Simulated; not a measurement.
**TaW2: one candidate of a structure search**

Aim: relax a trial structure of TaW2 and see where it ends.

Program: an electronic-structure code. Level of theory: DFT PBE, scalar-relativistic, plane waves, PAW. These are calculated values, not measurements.

### 1 The system as given

It takes space group P4/mmm (No. 123, tetragonal). Conventional cell: a = 4.153 Å, b = 4.153 Å, c = 2.736 Å, α = 90.00°, β = 90.00°, γ = 90.00°. Around Ta (site symmetry 4/mmm) lie 8 W at 2.49 Å and 2 Ta at 2.74 Å. W (site symmetry mmm) is surrounded by 4 Ta at 2.49 Å and 2 W at 2.74 Å.

Coordinates:

```
Ta W
1.0
     4.15347    0.00000    0.00000
     0.00000    4.15347    0.00000
     0.00000    0.00000    2.73613
Ta W
1 2
Direct
  0.00000 0.00000 0.00000
  0.00000 0.50000 0.50000
  0.50000 0.00000 0.50000
```

Recipe of the guess: species swapped into a database cell of Hg2Rh (P4/mmm, No. 123), with W on the Hg sites and Ta on the Rh sites. Its size is a rough estimate.

### 2 The guess as it stands, on a coarse mesh

Input file input.yaml:

```yaml
crystal:
  lattice:
    - [4.15347262, 0.0, 0.0]
    - [0.0, 4.15347262, 0.0]
    - [0.0, 0.0, 2.73612617]
  atoms:
    - { symbol: Ta, position: [0.0, 0.0, 0.0] }
    - { symbol: W, position: [0.0, 0.5, 0.5] }
    - { symbol: W, position: [0.5, 0.0, 0.5] }
basis:
  ecutwfc: 420
kpoints:
  mp_grid: { grid: [4, 4, 6] }
hamiltonian:
  xc: pbe
scf:
  occupations: { method: gaussian, width: 0.1 }
  lower_state_search: "off"
output:
  forces: true
  stress: true
  eigenvalues: true
```

The run is started by

```sh
> dft run input.yaml --threads 1 --pin off --max-ram 2560MiB --backend cpu --events-out ev --progress --plain --runs-dir out
```

The program printed, shortened:

```text
Warning: RAYON_NUM_THREADS=1 ignored (pool sized by the plan → 1); use --threads N
[...]
Pseudopotentials: kind: paw
Pseudopotential: Ta, paw, valence charge 13, recommended cutoff 420 eV (normal), Ta.paw
Pseudopotential: W, paw, valence charge 14, recommended cutoff 420 eV (normal), W.paw
Functional definition: PBE
[...]
Crystal: 3 atoms, lattice volume = 47.202 Å³
Basis set: ecut = 420 eV, 929 PW (Γ), exchange–correlation on 60×60×40 points (8 copies of the dense FFT grid, shifted against one another)
Bands: 25, of which v1, the nominal top of the filled ones, is band 21 counted from 1 (20 counted from 0)
Symmetry: 16 space group operations
Space group: P4/mmm (ITA 123), of the structure as read, at distance tolerance 3.6e-5 Å
k-points: 24 of 96
[...]
SCF iter   1: F=—  HF=-30695.668718 eV  |F-HF|=—  |Δ(HF+E_count)|=         —  Δρ=9.21e-3  dr2=2.29e-2  ethr=1.77e-3  ⟨swp⟩=6.2  Hψ=2661  notcnv=0
[...]
SCF iter   6: F=-30695.664111 eV  HF=-30695.664111 eV  |F-HF|=3.21e-8  |Δ(HF+E_count)|=   1.22e-8  Δρ=9.25e-6  dr2=7.68e-8  ethr=2.44e-10  ⟨swp⟩=6.2  Hψ=2871  notcnv=0
[...]
SCF converged after 6 iterations
Free energy (F): -30695.664111 eV
[...]
E sigma→0 (E₀):  -30695.658590 eV
Entropy (-TS):   -0.011042 eV (-3.681 meV/atom)
Fermi energy:    22.051517 eV
[...]
--- Forces (eV/Å), atoms counted from 1 ---
  atom   1  Ta     0.00000000     0.00000000     0.00000000
  atom   2  W      0.00000000     0.00000000     0.00000000
  atom   3  W      0.00000000    -0.00000000     0.00000000
[...]
--- Stress (GPa, compression-positive) ---
       58.137798       0.000000       0.000000
        0.000000      58.137798       0.000000
        0.000000       0.000000      91.394316
  P = ⅓ Tr σ = 69.2233 GPa (692.233 kbar)
--- Band table (eV; the first three rows and the last of 24) ---
  k-point 0: bands = ["-51.3819", "-51.3182", "-44.4002", "-16.3695", "-16.3695", "-15.5806", "-15.5806", "-15.4561", "-15.2804", "-10.8423", "-10.8423", "-10.5979", "13.2561", "15.0885", "16.3109", "16.4997", "18.3963", "20.1414", "20.1414", "22.5528", "25.1997", "25.1997", "25.2124", [...]
[...]
```

Run time: 3.9 s. Hardware: 1 thread of AMD EPYC (Zen 3), shared host; peak memory 0.34 GiB.

From the probe: pressure 69.2 GPa, largest force 0.00 eV/Å, gap on this mesh none (metal). A cheap, loose relaxation comes first.

### 3 Rough relaxation on the coarse mesh

input.yaml: that of step 2 with these lines changed.

```diff
@@ -22 +22,6 @@
   eigenvalues: true
+relax:
+  adjacent_minimum: "off"
+  f_tol: 0.04
+  max_steps: 70
+  cell: { stress_tol: 0.4 }
```

The run is started by

```sh
> dft run input.yaml --threads 1 --pin off --max-ram 2560MiB --backend cpu --events-out ev --progress --plain --runs-dir out
```

The program printed:

```text
Warning: RAYON_NUM_THREADS=1 ignored (pool sized by the plan → 1); use --threads N
Engine: dft, x86_64-unknown-linux-gnu
[... 4 set-up lines as earlier in the session ...]
  parameter kappa = 0.804
  parameter beta = 0.06672455060314922
  exchange = pbe_x(kappa = kappa, mu = beta*pi^2/3)
  correlation = pbe_c(beta = beta)
Crystal: 3 atoms, lattice volume = 47.202 Å³
Basis set: ecut = 420 eV, 929 PW (Γ), exchange–correlation on 60×60×40 points (8 copies of the dense FFT grid, shifted against one another)
Bands: 25, of which v1, the nominal top of the filled ones, is band 21 counted from 1 (20 counted from 0)
[... 2 set-up lines as earlier in the session ...]
k-points: 24 of 96
Non-local potential: Ta, projectors of the file, l = 0: 3, l = 1: 2, l = 2: 2, l = 3: 1
Non-local potential: W, projectors of the file, l = 0: 3, l = 1: 2, l = 2: 2, l = 3: 1
PAW form: soft (Blöchl's): semilocal exchange-correlation on the pseudo side does not see the compensation charge
PAW one-centre angular grid: Ta, 590 points (default); XC on 64 Gauss nodes
PAW one-centre angular grid: W, 590 points (default); XC on 64 Gauss nodes
Initial density: superposition of atomic densities (neutral atoms: chi_scale 0, normalization atom), corrected by the library's trained network
Initial wavefunctions: pseudopotential atomic-orbital guess
Functional: x = pbe(κ = 0.804, μ = 0.2195149727645171), c = pbe(β = 0.06672455060314922)
SCF iter   1: F=—  HF=-30695.668718 eV  |F-HF|=—  |Δ(HF+E_count)|=         —  Δρ=9.21e-3  dr2=2.29e-2  ethr=1.77e-3  ⟨swp⟩=6.2  Hψ=2661  notcnv=0
preconditioner: auto → Kerker (q_TF=auto, 2.665 Å⁻¹)  [metal: Δε(μ)=0.060 eV  Ē_g=5.113 eV  σ=0.100 eV  W_gap=0.31  n_scr=10 (ndim 8)  ℏωp=22.3 eV  f_vac=0.000  D(μ)=2.04/eV (n_scr^D=18)]
SCF iter   2: F=—  HF=-30695.665410 eV  |F-HF|=—  |Δ(HF+E_count)|=   3.31e-3  Δρ=5.31e-3  dr2=7.70e-3  ethr=5.59e-5  ⟨swp⟩=1.4  Hψ=809  notcnv=0
SCF iter   3: F=—  HF=-30695.664076 eV  |F-HF|=—  |Δ(HF+E_count)|=   1.33e-3  Δρ=5.20e-4  dr2=7.30e-5  ethr=1.88e-5  ⟨swp⟩=2.2  Hψ=860  notcnv=0
SCF iter   4: F=—  HF=-30695.664109 eV  |F-HF|=—  |Δ(HF+E_count)|=   3.36e-5  Δρ=1.08e-4  dr2=6.28e-6  ethr=1.78e-7  ⟨swp⟩=2.2  Hψ=899  notcnv=0
SCF iter   5: F=—  HF=-30695.664111 eV  |F-HF|=—  |Δ(HF+E_count)|=   1.57e-6  Δρ=3.64e-5  dr2=1.06e-6  ethr=1.53e-8  ⟨swp⟩=2.1  Hψ=752  notcnv=0
SCF iter   6: F=-30695.664111 eV  HF=-30695.664111 eV  |F-HF|=3.21e-8  |Δ(HF+E_count)|=   1.22e-8  Δρ=9.25e-6  dr2=7.68e-8  ethr=2.44e-10  ⟨swp⟩=6.2  Hψ=2871  notcnv=0
SCF 1 converged in 6 iterations: F = -30695.664111 eV  dr2 = 7.68e-8
relax step   1: F+E_penalty+E_count = -30695.66411101 eV  Δ(F+E_penalty+E_count) = +0.000e0 eV  max|allowed force component| = 1.578e-29 eV/Å  Δτ_max = 0.0000 Å  P = +69.223 GPa  Ω = 47.202 Å³  (6 SCF iters, dr2 threshold 1.00e-7 eV, accepted)
Crystal: 3 atoms, lattice volume = 52.479 Å³
Basis set: ecut = 420 eV, 1009 PW (Γ), exchange–correlation on 60×60×40 points (8 copies of the dense FFT grid, shifted against one another)
Initial density: handed on by an earlier stage of this run
Initial wavefunctions: those handed on with the density
iter 1 solved again at ethr=9.67e-4 eV; its pass at ethr=3.10e-3 eV (dr2=3.97e-1 eV) is discarded
SCF iter   1: F=—  HF=-30697.456978 eV  |F-HF|=—  |Δ(HF+E_count)|=         —  Δρ=1.55e-2  dr2=3.98e-1  ethr=9.67e-4  ⟨swp⟩=1.0  Hψ=3630  notcnv=0
preconditioner: auto → Kerker (q_TF=auto, 2.618 Å⁻¹)  [metal: Δε(μ)=0.027 eV  Ē_g=4.555 eV  σ=0.100 eV  W_gap=0.15  n_scr=10 (ndim 8)  ℏωp=21.1 eV  f_vac=0.000  D(μ)=4.02/eV (n_scr^D=46)]
SCF iter   2: F=—  HF=-30697.403386 eV  |F-HF|=—  |Δ(HF+E_count)|=   5.36e-2  Δρ=7.99e-3  dr2=1.12e-1  ethr=9.67e-4  ⟨swp⟩=1.4  Hψ=621  notcnv=0
SCF iter   3: F=—  HF=-30697.378881 eV  |F-HF|=—  |Δ(HF+E_count)|=   2.45e-2  Δρ=2.01e-3  dr2=5.66e-3  ethr=2.73e-4  ⟨swp⟩=2.0  Hψ=738  notcnv=0
SCF iter   4: F=—  HF=-30697.377105 eV  |F-HF|=—  |Δ(HF+E_count)|=   1.78e-3  Δρ=6.12e-4  dr2=2.43e-4  ethr=1.38e-5  ⟨swp⟩=2.1  Hψ=887  notcnv=0
SCF iter   5: F=—  HF=-30697.377105 eV  |F-HF|=—  |Δ(HF+E_count)|=   4.75e-7  Δρ=1.89e-4  dr2=2.70e-5  ethr=5.94e-7  ⟨swp⟩=2.0  Hψ=708  notcnv=0
SCF iter   6: F=—  HF=-30697.377111 eV  |F-HF|=—  |Δ(HF+E_count)|=   5.88e-6  Δρ=4.22e-5  dr2=8.13e-7  ethr=6.58e-8  ⟨swp⟩=2.0  Hψ=753  notcnv=0
SCF iter   7: F=-30697.377112 eV  HF=-30697.377112 eV  |F-HF|=2.99e-8  |Δ(HF+E_count)|=   8.18e-7  Δρ=8.37e-6  dr2=2.71e-8  ethr=7.32e-10  ⟨swp⟩=7.2  Hψ=2672  notcnv=0
the search or the solves at the SCF's close seem to have found levels that the self-consistency loop had missed (the run counts 2). By its estimate they hold under 1e-12 electrons; where the run keeps them, the occupations were computed again with them
SCF 2 converged in 7 iterations: F = -30697.377112 eV  dr2 = 2.71e-8
relax step   2: F+E_penalty+E_count = -30697.37711185 eV  Δ(F+E_penalty+E_count) = -1.713e0 eV  max|allowed force component| = 1.164e-29 eV/Å  Δτ_max = 0.0000 Å  P = +31.790 GPa  Ω = 52.479 Å³  energy of the carried Pulay correction = -2.855e-3 eV  (7 SCF iters, dr2 threshold 3.00e-7 eV, accepted)
Crystal: 3 atoms, lattice volume = 56.184 Å³
Basis set: ecut = 420 eV, 1091 PW (Γ), exchange–correlation on 60×60×40 points (8 copies of the dense FFT grid, shifted against one another)
iter 1 solved again at ethr=4.19e-4 eV; its pass at ethr=3.10e-3 eV (dr2=1.72e-1 eV) is discarded
SCF iter   1: F=—  HF=-30698.060039 eV  |F-HF|=—  |Δ(HF+E_count)|=         —  Δρ=1.03e-2  dr2=1.75e-1  ethr=4.19e-4  ⟨swp⟩=1.0  Hψ=3427  notcnv=0
preconditioner: auto → Kerker (q_TF=auto, 2.589 Å⁻¹)  [metal: Δε(μ)=0.088 eV  Ē_g=4.263 eV  σ=0.100 eV  W_gap=0.43  n_scr=18 (ndim 8)  ℏωp=20.4 eV  f_vac=0.000  D(μ)=3.89/eV (n_scr^D=38)]
SCF iter   2: F=—  HF=-30698.037012 eV  |F-HF|=—  |Δ(HF+E_count)|=   2.30e-2  Δρ=5.02e-3  dr2=4.48e-2  ethr=4.19e-4  ⟨swp⟩=1.5  Hψ=628  notcnv=0
SCF iter   3: F=—  HF=-30698.027597 eV  |F-HF|=—  |Δ(HF+E_count)|=   9.42e-3  Δρ=1.17e-3  dr2=2.35e-3  ethr=1.09e-4  ⟨swp⟩=2.0  Hψ=744  notcnv=0
SCF iter   4: F=—  HF=-30698.026855 eV  |F-HF|=—  |Δ(HF+E_count)|=   7.42e-4  Δρ=3.70e-4  dr2=1.12e-4  ethr=5.73e-6  ⟨swp⟩=2.0  Hψ=786  notcnv=0
SCF iter   5: F=—  HF=-30698.026835 eV  |F-HF|=—  |Δ(HF+E_count)|=   1.99e-5  Δρ=1.01e-4  dr2=1.03e-5  ethr=2.73e-7  ⟨swp⟩=2.0  Hψ=709  notcnv=0
SCF iter   6: F=-30698.026837 eV  HF=-30698.026837 eV  |F-HF|=1.56e-7  |Δ(HF+E_count)|=   2.40e-6  Δρ=2.14e-5  dr2=2.72e-7  ethr=7.32e-10  ⟨swp⟩=5.3  Hψ=2964  notcnv=0
SCF 3 converged in 6 iterations: F = -30698.026837 eV  dr2 = 2.72e-7
relax step   3: F+E_penalty+E_count = -30698.02683738 eV  Δ(F+E_penalty+E_count) = -6.497e-1 eV  max|allowed force component| = 8.710e-30 eV/Å  Δτ_max = 0.0000 Å  P = +12.944 GPa  Ω = 56.184 Å³  energy of the carried Pulay correction = -4.680e-3 eV  (6 SCF iters, dr2 threshold 3.00e-7 eV, accepted)
[... 12 lines left out ...]
relax step   4: F+E_penalty+E_count = -30698.22620658 eV  Δ(F+E_penalty+E_count) = -1.994e-1 eV  max|allowed force component| = 4.207e-30 eV/Å  Δτ_max = 0.0000 Å  P = +2.381 GPa  Ω = 58.693 Å³  energy of the carried Pulay correction = -5.840e-3 eV  (6 SCF iters, dr2 threshold 3.00e-7 eV, accepted)
[... 13 lines left out ...]
relax step   5: F+E_penalty+E_count = -30698.24551985 eV  Δ(F+E_penalty+E_count) = -1.931e-2 eV  max|allowed force component| = 4.207e-30 eV/Å  Δτ_max = 0.0000 Å  P = +1.409 GPa  Ω = 58.841 Å³  energy of the carried Pulay correction = -5.896e-3 eV  (6 SCF iters, dr2 threshold 3.00e-7 eV, accepted)
[... 12 lines left out ...]
relax step   6: F+E_penalty+E_count = -30698.24815815 eV  Δ(F+E_penalty+E_count) = -2.638e-3 eV  max|allowed force component| = 1.978e-28 eV/Å  Δτ_max = 0.0000 Å  P = -0.249 GPa  Ω = 59.373 Å³  energy of the carried Pulay correction = -6.139e-3 eV  (6 SCF iters, dr2 threshold 3.00e-7 eV, accepted)
[... 12 lines left out ...]
relax step   7: F+E_penalty+E_count = -30698.26180744 eV  Δ(F+E_penalty+E_count) = -1.365e-2 eV  max|allowed force component| = 1.964e-28 eV/Å  Δτ_max = 0.0000 Å  P = +0.000 GPa  Ω = 59.373 Å³  stress off target by 4.60e-1 GPa  SCF on the basis re-selected at this cell (its energy is not comparable with the rows above)  (6 SCF iters)
[... 13 lines left out ...]
relax step   8: F+E_penalty+E_count = -30698.26236055 eV  Δ(F+E_penalty+E_count) = -5.531e-4 eV  max|allowed force component| = 1.026e-29 eV/Å  Δτ_max = 0.0000 Å  P = +0.017 GPa  Ω = 59.359 Å³  energy of the carried Pulay correction = +2.398e-6 eV  (6 SCF iters, dr2 threshold 3.00e-7 eV, accepted)
iter 1 solved again at ethr=1.82e-8 eV; its pass at ethr=3.10e-3 eV (dr2=7.47e-6 eV) is discarded
SCF iter   1: F=—  HF=-30698.262375 eV  |F-HF|=—  |Δ(HF+E_count)|=         —  Δρ=3.91e-5  dr2=3.01e-8  ethr=1.82e-8  ⟨swp⟩=4.0  Hψ=4570  notcnv=0
preconditioner: auto → Kerker (q_TF=auto, 2.565 Å⁻¹)  [metal: Δε(μ)=0.078 eV  Ē_g=4.097 eV  σ=0.100 eV  W_gap=0.40  n_scr=18 (ndim 8)  ℏωp=19.9 eV  f_vac=0.000  D(μ)=3.18/eV (n_scr^D=30)]
SCF iter   2: F=—  HF=-30698.262366 eV  |F-HF|=—  |Δ(HF+E_count)|=   9.18e-6  Δρ=2.00e-5  dr2=8.21e-9  ethr=7.34e-11  ⟨swp⟩=2.8  Hψ=1098  notcnv=0
iter 3 did not close the SCF: its close was put off for the readings that it lacked (scf_convergence_deferred on its scf_iter line)
SCF iter   3: F=-30698.262367 eV  HF=-30698.262367 eV  |F-HF|=1.82e-11  |Δ(HF+E_count)|=   9.21e-7  Δρ=4.22e-7  dr2=8.37e-11  ethr=2.00e-11  ⟨swp⟩=2.1  Hψ=949  notcnv=0
iter 4 did not close the SCF: its close was put off for the readings that it lacked (scf_convergence_deferred on its scf_iter line)
SCF iter   4: F=-30698.262367 eV  HF=-30698.262367 eV  |F-HF|=3.64e-12  |Δ(HF+E_count)|=  7.28e-12  Δρ=1.43e-7  dr2=1.63e-11  ethr=1.00e-12  ⟨swp⟩=1.0  Hψ=600  notcnv=0
iter 5 did not close the SCF: its close was put off for the readings that it lacked (scf_convergence_deferred on its scf_iter line)
SCF iter   5: F=-30698.262367 eV  HF=-30698.262367 eV  |F-HF|=2.18e-11  |Δ(HF+E_count)|=  1.82e-11  Δρ=5.14e-8  dr2=2.98e-12  ethr=1.00e-12  ⟨swp⟩=1.0  Hψ=600  notcnv=0
iter 6 did not close the SCF: its close was put off for the readings that it lacked (scf_convergence_deferred on its scf_iter line)
SCF iter   6: F=-30698.262367 eV  HF=-30698.262367 eV  |F-HF|=7.28e-12  |Δ(HF+E_count)|=  2.18e-11  Δρ=1.57e-8  dr2=1.63e-13  ethr=1.00e-12  ⟨swp⟩=1.0  Hψ=600  notcnv=0
SCF iter   7: F=-30698.262367 eV  HF=-30698.262367 eV  |F-HF|=1.09e-11  |Δ(HF+E_count)|=  7.28e-12  Δρ=3.87e-9  dr2=1.09e-14  ethr=1.00e-12  ⟨swp⟩=1.0  Hψ=1306  notcnv=0
SCF 9 converged in 7 iterations: F = -30698.262367 eV  dr2 = 1.09e-14
relax step   9: F+E_penalty+E_count = -30698.26236698 eV  Δ(F+E_penalty+E_count) = -6.431e-6 eV  max|allowed force component| = 9.738e-30 eV/Å  Δτ_max = 0.0000 Å  P = +0.016 GPa  Ω = 59.359 Å³  stress off target by 2.57e-2 GPa  SCF on the basis re-selected at this cell (its energy is not comparable with the rows above)  (7 SCF iters)
basis re-selected at this cell: Δ(F+E_penalty+E_count) = -6.431e-6 eV, ΔP = -0.000 GPa vs the last step (what re-selecting the basis moved, of the pressure what is left beyond the Pulay correction that the steps carried, after the strain that the cell walked since its last selection, with what the two solves' SCF thresholds leave and, on support functions, any second-order correction that the steps lacked; it is no measure of the basis error at this ecutwfc). This SCF's stress stands 2.57e-2 GPa from its target on what of the cell is left free (relax.cell.stress_tol is 4.00e-1 GPa) and its largest allowed force component is 9.74e-30 eV/Å (relax.f_tol is 4.00e-2 eV/Å): within both
SCF converged after 7 iterations
Free energy (F): -30698.262367 eV
Harris-Foulkes:  -30698.262367 eV  (|F-HF|=1.09e-11)
Internal energy: -30698.246473 eV  (E = F + TS)
E sigma→0 (E₀):  -30698.254420 eV
Entropy (-TS):   -0.015894 eV (-5.298 meV/atom)
Fermi energy:    16.884463 eV
--- Per-component energies (eV) ---
  E_band       = -434.838843
  E_kinetic    = 1261.424366
  E_local      = -2491.164880  (includes V_loc(G=0)·N_el)
  E_nonlocal   = 21.455857
  E_hartree    = 907.146306
  E_xc         = -748.474537
  E_vxc        = -676.618044  (∫ρ·V_xc dr)
  E_paw        = -25522.831238  (= ΣΔE_a)
  E_vpaw       = -364.228792  (= ΣTr[D̂ρ^β])
  E_aug_tail   = 0.000039  (compensation charges beyond the density's cutoff)
  E_ewald      = -4125.802386
  E_smearing   = -0.015894  (= −TS)
  E_closure    = 0.000000  (closes the sum)
  Σ components = -30698.262367   (vs F -30698.262367, Δ=0.00e0)
--- Forces (eV/Å), atoms counted from 1 ---
  atom   1  Ta     0.00000000    -0.00000000     0.00000000
  atom   2  W      0.00000000     0.00000000     0.00000000
  atom   3  W      0.00000000     0.00000000     0.00000000
  max |Σ_I F_I| component: 2.01e-29 eV/Å
--- Stress (GPa, compression-positive) ---
        0.011911       0.000000       0.000000
        0.000000       0.011911       0.000000
        0.000000       0.000000       0.025656
  P = ⅓ Tr σ = 0.0165 GPa (0.165 kbar)
--- Band table (eV; the first three rows and the last of 24) ---
  k-point 0: bands = ["-56.8312", "-56.7974", "-49.9869", "-21.2854", "-21.2854", "-21.0491", "-20.9473", "-20.9473", "-20.9411", "-16.5170", "-16.5170", "-16.4894", "8.9201", "11.6965", "12.7706", "13.0841", "14.1338", "14.4905", "14.4905", "18.7084", "18.8446", "18.8446", "19.7415", "19.7415", "21.1722"]
  k-point 1: bands = ["-56.8292", "-56.7957", "-49.9850", "-21.2677", "-21.2677", "-21.0828", "-20.9857", "-20.9363", "-20.9363", "-16.5827", "-16.5498", "-16.5498", "9.5618", "12.2807", "13.3444", "13.4745", "14.3128", "14.5569", "14.5569", "17.8606", "17.8606", "18.9250", "19.6662", "19.6662", "20.4837"]
  k-point 2: bands = ["-56.8251", "-56.7924", "-49.9811", "-21.2334", "-21.2334", "-21.1490", "-21.0738", "-20.9117", "-20.9117", "-16.7653", "-16.6165", "-16.6165", "11.1752", "13.6185", "14.0092", "14.6008", "14.8021", "14.8021", "15.3079", "16.8140", "16.8140", "18.4103", "18.4103", "19.0384", "19.3940"]
  k-point 23: bands = ["-56.8069", "-56.8069", "-49.9787", "-21.3508", "-21.2836", "-21.2196", "-21.2196", "-20.9299", "-20.8112", "-16.6105", "-16.5316", "-16.5316", "12.0671", "12.0671", "12.6406", "12.8265", "14.4564", "16.7339", "16.7339", "18.3184", "18.8686", "19.2857", "19.2857", "19.4495", "20.2377"]
--- Relaxed structure (7 steps of the walk, 7 accepted, 2 SCFs on fresh bases) ---
  F+E_penalty+E_count = -30698.26236698 eV   max|allowed force component| = 9.738e-30 eV/Å   (the final SCF, on the basis selected at the relaxed cell)
  cell:  # Å, volume = 59.3593 Å³
    - [4.285008137096974, 1.881414508078123e-33, 0.0]
    - [1.881414508078123e-33, 4.285008137096974, 0.0]
    - [0.0, 0.0, 3.232851780619842]
  atoms:
    - { symbol: Ta, position: [-1.0686640011376694e-35, -7.0942384256314204e-37, 0.0] }
    - { symbol: W, position: [1.1773416961686162e-35, 0.5, 0.4999999999999999] }
    - { symbol: W, position: [0.5, 1.5999771768445e-36, 0.4999999999999999] }
```

Wall time 37 s (1 thread of AMD EPYC (Zen 3), shared host); peak memory 0.38 GiB.

Step by step:

```csv
step,energy from step 1 (eV/cell),largest force component (eV/Å),pressure (GPa),volume (Å³)
1,0.0000,0.0000,69.22,47.20
2,-1.7130,0.0000,31.79,52.48
3,-2.3627,0.0000,12.94,56.18
4,-2.5621,0.0000,2.38,58.69
5,-2.5814,0.0000,1.41,58.84
6,-2.5840,0.0000,-0.25,59.37
7,-2.5977,0.0000,0.00,59.37
8,-2.5983,0.0000,0.02,59.36
9,-2.5983,0.0000,0.02,59.36
```

Step 1 is the start. Steps 7, 9 each repeat the geometry before them on a plane-wave basis chosen anew, so the energy can jump there without any move.

|  | before | after | change |
| --- | --- | --- | --- |
| a (Å) | 4.153 | 4.285 | +3.2 % |
| b (Å) | 4.153 | 4.285 | +3.2 % |
| c (Å) | 2.736 | 3.233 | +18.2 % |
| volume (Å³/atom) | 15.73 | 19.79 | +25.8 % |
| shortest distance (Å) | 2.487 | 2.684 | +7.9 % |
| space group (0.01 Å) | P4/mmm | P4/mmm | same |

The run keeps the 16 symmetry operations of the start, so it could not have lowered the symmetry.

[end of part 1 of 2]
